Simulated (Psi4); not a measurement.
**AlCNF2 (SMILES N#[C][Al]([F])[F]) at B3LYP/6-31G(d) (Cartesian functions)**

What is the vertical singlet–triplet gap of AlCNF2 at B3LYP/6-31G* (Cartesian functions)? 

Program for the calculation: Psi4 1.11.

2 further runs of the same task are left out: 2 set aside as unsound or not needed.

### Step 1. The system as given

The species is AlCNF2 (5 atoms), meant as a singlet with charge 0. As SMILES, `N#[C][Al]([F])[F]`. Geometry: relaxed at PBE0-D4/def2-TZVP.

Bond lengths: N1–C2 1.152 Å, C2–Al3 1.905 Å, Al3–F4 1.627 Å, Al3–F5 1.627 Å. Angles: N1–C2–Al3 180.0°, C2–Al3–F4 119.3°, C2–Al3–F5 119.3°, F4–Al3–F5 121.5°.

### Step 2. Energy and forces at B3LYP/6-31G(d) (Cartesian functions)

The input, calf2n.xyz:

```xyz
5
CAlF2N
N      1.528500    -1.248600     1.351800
C      0.794100    -0.651900     0.694100
Al    -0.419700     0.334400    -0.393100
F     -1.703400    -0.425200    -1.042500
F     -0.149600     1.917700    -0.651800
```

The input, calc.py:

```python
import psi4

psi4.set_memory('1600 MB')
psi4.set_num_threads(1)
psi4.core.set_output_file('output.dat', False)

with open('calf2n.xyz') as f:
    atoms = ''.join(f.readlines()[2:])
m = psi4.geometry('0 1\n' + atoms + 'symmetry c1')

options = {'puream': False, 'e_convergence': 1e-09, 'd_convergence': 1e-08, 'scf_type': 'pk', 'dft_radial_points': 99, 'dft_spherical_points': 590}
psi4.set_options(options)

e, wfn = psi4.gradient('b3lyp/6-31G*', return_wfn=True)
psi4.oeprop(wfn, 'DIPOLE', 'MAYER_INDICES', 'MULLIKEN_CHARGES', title='B3LYP')
print('gradient / Eh bohr^-1')
print(e.np.round(6))
print(f'energy = {wfn.energy():.10f} Eh')
```

Launch:

```console
$ python calc.py
```

output.dat:

```text
[...]
  Running in c1 symmetry.
[...]
  Nuclear repulsion =  182.900660424394488
[...]
  Multiplicity = 1
[...]
  Nalpha       = 22
  Nbeta        = 22
[...]
    Number of basis functions: 79
[...]
   @RKS iter   1:  -534.89136082787479   -8.31144e-01   9.53710e-03 DIIS/ADIIS
[...]
   @RKS iter  11:  -535.11446450063545   -6.36646e-12   6.34421e-09 DIIS
[...]
  @RKS Final Energy:  -535.11446450063545
   => Energetics <=
    Nuclear Repulsion Energy =            182.9006604243944878
    One-Electron Energy =               -1105.4284673017421028
    Two-Electron Energy =                 429.4148079977321117
    DFT Exchange-Correlation Energy =     -42.0014656210198822
    Empirical Dispersion Energy =           0.0000000000000000
    VV10 Nonlocal Energy =                  0.0000000000000000
    Total Energy =                       -535.1144645006354494
[...]
  -Total Gradient:
     Atom            X                  Y                   Z
    ------   -----------------  -----------------  -----------------
       1       -0.018119679918     0.014723183649    -0.016228805757
       2        0.016703508009    -0.013572980855     0.014959318270
       3       -0.003944050441     0.003176866596    -0.003520164607
       4        0.006311429998     0.003274622394     0.003318381658
       5       -0.000927154086    -0.007621278929     0.001493029708
[...]
 Multipole Moments:
 ------------------------------------------------------------------------------------
     Multipole            Electronic (a.u.)      Nuclear  (a.u.)        Total (a.u.)
 ------------------------------------------------------------------------------------
 L = 1.  Multiply by 2.5417464519 to convert [e a0] to [Debye]
 Dipole X            :         -2.0809503            1.6499611           -0.4309892
 Dipole Y            :          1.6908193           -1.3407168            0.3501025
 Dipole Z            :         -1.8636862            1.4779032           -0.3857830
 Magnitude           :                                                    0.6761301
[...]
  Mulliken Charges: (a.u.)
   Center  Symbol    Alpha    Beta     Spin     Total
       1     N     3.65438  3.65438  0.00000 -0.30877
       2     C     2.92701  2.92701  0.00000  0.14599
       3    AL     5.99673  5.99673  0.00000  1.00654
       4     F     4.71094  4.71094  0.00000 -0.42188
       5     F     4.71094  4.71094  0.00000 -0.42188
   Total alpha = 22.00000, Total beta = 22.00000, Total charge =  0.00000
  Mayer Bond Indices:
[...]
```

The script printed:

```text
gradient / Eh bohr^-1
[[-0.01812   0.014723 -0.016229]
 [ 0.016704 -0.013573  0.014959]
 [-0.003944  0.003177 -0.00352 ]
 [ 0.006311  0.003275  0.003318]
 [-0.000927 -0.007621  0.001493]]
energy = -535.1144645006 Eh
```

It took 18 s on 1 thread of AMD EPYC 7R43 (Zen 3), shared host; peak memory 0.78 GiB.

### Step 3. The triplet, same level

The input, job.json:

```json
{
  "schema_name": "qcschema_input",
  "schema_version": 1,
  "molecule": {
    "schema_name": "qcschema_molecule",
    "schema_version": 2,
    "symbols": ["N", "C", "Al", "F", "F"],
    "geometry": [2.88844638, -2.35951204, 2.55453178, 1.50063152, -1.23191246, 1.3116589, -0.79311805, 0.63192442, -0.74285134, -3.21895948, -0.80351155, -1.97003948, -0.28270303, 3.62392779, -1.23172349],
    "molecular_charge": 0,
    "molecular_multiplicity": 3,
    "fix_symmetry": "c1",
    "fix_com": true,
    "fix_orientation": true
  },
  "driver": "gradient",
  "model": {
    "method": "b3lyp",
    "basis": "6-31G*"
  },
  "keywords": {
    "reference": "uks",
    "puream": false,
    "e_convergence": 1e-09,
    "d_convergence": 1e-08,
    "scf_type": "pk",
    "dft_radial_points": 99,
    "dft_spherical_points": 590,
    "maxiter": 200,
    "scf_properties": ["MULLIKEN_CHARGES", "LOWDIN_CHARGES", "QUADRUPOLE"]
  }
}
```

Launch:

```console
$ psi4 --qcschema job.json -n 1 --memory 1600MB
```

stdout, cut to the lines that bear on the results:

```text
[...]
  Running in c1 symmetry.
[...]
  Nuclear repulsion =  182.900660488413195
[...]
  Multiplicity = 3
[...]
  Nalpha       = 23
  Nbeta        = 21
[...]
    Number of basis functions: 79
[...]
   @UKS iter   1:  -534.67154363178349   -6.11327e-01   9.26392e-03 ADIIS/DIIS
[...]
   @UKS iter  21:  -534.87923462613935    1.63709e-11   4.43106e-09 DIIS
[...]
   @S^2 Observed:                2.010442674E+00
[...]
  @UKS Final Energy:  -534.87923462613935
   => Energetics <=
    Nuclear Repulsion Energy =            182.9006604884131946
    One-Electron Energy =               -1105.2854811339896060
    Two-Electron Energy =                 429.4817501241781201
    DFT Exchange-Correlation Energy =     -41.9761641047410734
    Empirical Dispersion Energy =           0.0000000000000000
    VV10 Nonlocal Energy =                  0.0000000000000000
    Total Energy =                       -534.8792346261393504
[...]
 Multipole Moments:
 ------------------------------------------------------------------------------------
     Multipole            Electronic (a.u.)      Nuclear  (a.u.)        Total (a.u.)
 ------------------------------------------------------------------------------------
 L = 1.  Multiply by 2.5417464519 to convert [e a0] to [Debye]
 Dipole X            :         13.0615086          -12.6025835            0.4589251
 Dipole Y            :        -10.0636390            9.6907046           -0.3729345
 Dipole Z            :         13.1323733          -12.7212583            0.4111150
 Magnitude           :                                                    0.7202138
 L = 2.  Multiply by 1.3450342976 to convert [e a0^2] to [Debye ang]
 Quadrupole XX       :       -198.3456983          174.0652886          -24.2804097
 Quadrupole XY       :         49.7452057          -51.2568449           -1.5116392
[...]
  Mulliken Charges: (a.u.)
   Center  Symbol    Alpha    Beta     Spin     Total
[...]
  -Total Gradient:
     Atom            X                  Y                   Z
    ------   -----------------  -----------------  -----------------
       1       -0.089887948569     0.073036344717    -0.080505216070
       2        0.094279917134    -0.076607141168     0.084441597674
       3       -0.012413519110     0.010061364516    -0.011113467229
       4        0.011504891555     0.008017042688     0.005483489468
       5       -0.003459161401    -0.014527300425     0.001715467387
[...]
```

The result, in JSON:

```text
{
 "driver": "gradient",
 "model": {
  "method": "b3lyp",
  "basis": "6-31G*"
 },
 "success": true,
 "return_result": [-0.08988794856922266, 0.07303634471653397, -0.0805052160695352, 0.09427991713370193, -0.07660714116826312, 0.08444159767355533, -0.012413519110046865, 0.010061364515624421, -0.011113467228555478, 0.011504891554801652, 0.008017042688379744, 0.005483489467780649, -0.00345916140136018, -0.014527300424628825, 0.001715467387383516],
 "properties": {
  "calcinfo_nbasis": 79,
  "calcinfo_nmo": 79,
  "calcinfo_nalpha": 23,
  "calcinfo_nbeta": 21,
  "calcinfo_natom": 5,
  "nuclear_repulsion_energy": 182.9006604884132,
  "return_energy": -534.8792346261394,
  "return_gradient": [-0.08988794856922266, 0.07303634471653397, -0.0805052160695352, 0.09427991713370193, -0.07660714116826312, 0.08444159767355533, -0.012413519110046865, 0.010061364515624421, -0.011113467228555478, 0.011504891554801652, 0.008017042688379744, 0.005483489467780649, -0.00345916140136018, -0.014527300424628825, 0.001715467387383516],
  "scf_one_electron_energy": -1105.2854811339896,
  "scf_two_electron_energy": 429.4817501241781,
  "scf_xc_energy": -41.97616410474107,
  "scf_dipole_moment": [0.4589250982591935, -0.3729344620801722, 0.41111502883234685],
  "scf_total_energy": -534.8792346261394,
  "scf_total_gradient": [-0.08988794856922266, 0.07303634471653397, -0.0805052160695352, 0.09427991713370193, -0.07660714116826312, 0.08444159767355533, -0.012413519110046865, 0.010061364515624421, -0.011113467228555478, 0.011504891554801652, 0.008017042688379744, 0.005483489467780649, -0.00345916140136018, -0.014527300424628825, 0.001715467387383516],
  "scf_iterations": 21
 }
}
```

It took 39 s on 1 thread of AMD EPYC 7R43 (Zen 3), shared host; peak memory 0.78 GiB.

### Step 4. Results

Level: B3LYP/6-31G* (Cartesian functions).

| quantity | value |
| --- | --- |
| singlet: total energy | -535.11446 Eh |
| singlet: dipole moment | 1.72 D |
| singlet: HOMO energy | -9.92 eV |
| singlet: LUMO energy | -1.99 eV |
| singlet: HOMO–LUMO gap | 7.93 eV |
| singlet: largest force on an atom | 1.462 eV/Å |
| triplet: total energy | -534.87923 Eh |
| triplet: dipole moment | 1.83 D |
| triplet: HOMO energy (highest over α and β) | -4.20 eV |
| triplet: ⟨S²⟩ | 2.010 |
| triplet: largest force on an atom | 7.608 eV/Å |
| vertical energy of the triplet above the singlet | 6.401 eV |

In words: At this shape the triplet lies 6.40 eV (148 kcal/mol) above the singlet. The largest force (singlet) is 1.46 eV/Å: the shape isn't a stationary point for this species at this level. Mulliken charges (singlet) run from -0.42 on F4 to +1.01 on Al3. Mulliken charges (triplet) run from -0.43 on F4 to +0.88 on Al3.
